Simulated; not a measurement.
# AuI: the cost of one run

Method: DFT PBE+D3(BJ), scalar-relativistic, plane waves, PAW.

4 further runs of the same task are left out: 1 that didn't finish, 3 set aside as unsound or not needed.

## (1) Starting point

Symmetry: P3_221, No. 154, trigonal system. The conventional cell has a = 4.524 Å, b = 4.524 Å, c = 10.250 Å, α = 90.00°, β = 90.00°, γ = 120.00°. Hg (site symmetry 2) has 4 Te at 2.75 to 3.13 Å as nearest neighbours. Te (site symmetry 2) has 4 Hg at 2.75 to 3.13 Å as nearest neighbours.

Structure file:

```
Hg Te
1.0
     4.52382    0.00000    0.00000
    -2.26191    3.91775    0.00000
     0.00000    0.00000   10.24981
Hg Te
3 3
Direct
  0.65125 0.65125 0.00000
  0.34875 0.00000 0.66667
  0.00000 0.34875 0.33333
  0.54357 0.54357 0.50000
  0.45643 0.00000 0.16667
  0.00000 0.45643 0.83333
```

It goes back to an entry of the Materials Project, which need not be the stable form.

It is the result of an earlier relaxation at this level (volume 30.28 Å³/atom; gap on the mesh: 0.43 eV).

## (2) Swap Hg → Au, Te → I

AuI starts from the relaxed positions of HgTe, with all lengths scaled by 1.012, a guess from tabulated radii.

## (3) A first look at the start (AuI)

The input, input.yaml:

```yaml
crystal:
  lattice:
    - [4.580283197, 0.0, 0.0]
    - [-2.2901415985, 3.9666416051, 0.0]
    - [0.0, 0.0, 10.3777361537]
  atoms:
    - { symbol: Au, position: [0.6512493676, 0.6512493676, 0.0] }
    - { symbol: Au, position: [0.3487506324, 0.0, 0.6666666667] }
    - { symbol: Au, position: [0.0, 0.3487506324, 0.3333333333] }
    - { symbol: I, position: [0.5435685535, 0.5435685535, 0.5] }
    - { symbol: I, position: [0.4564314465, 0.0, 0.1666666667] }
    - { symbol: I, position: [0.0, 0.4564314465, 0.8333333333] }
basis:
  ecutwfc: 420
kpoints:
  mp_grid: { grid: [6, 6, 2] }
hamiltonian:
  xc: pbe
  dispersion: d3bj
scf:
  occupations: { method: gaussian, width: 0.1 }
output:
  forces: true
  stress: true
  eigenvalues: true
```

Command:

```sh
$ dft run input.yaml --threads 1 --pin off --max-ram 2560MiB --backend cpu --events-out ev --progress --plain --runs-dir out
```

Q: Estimate wall time and peak memory on 1 thread of Intel Xeon 6975P-C (Granite Rapids), shared host.

About 5.7 s, with a peak of 0.51 GiB.
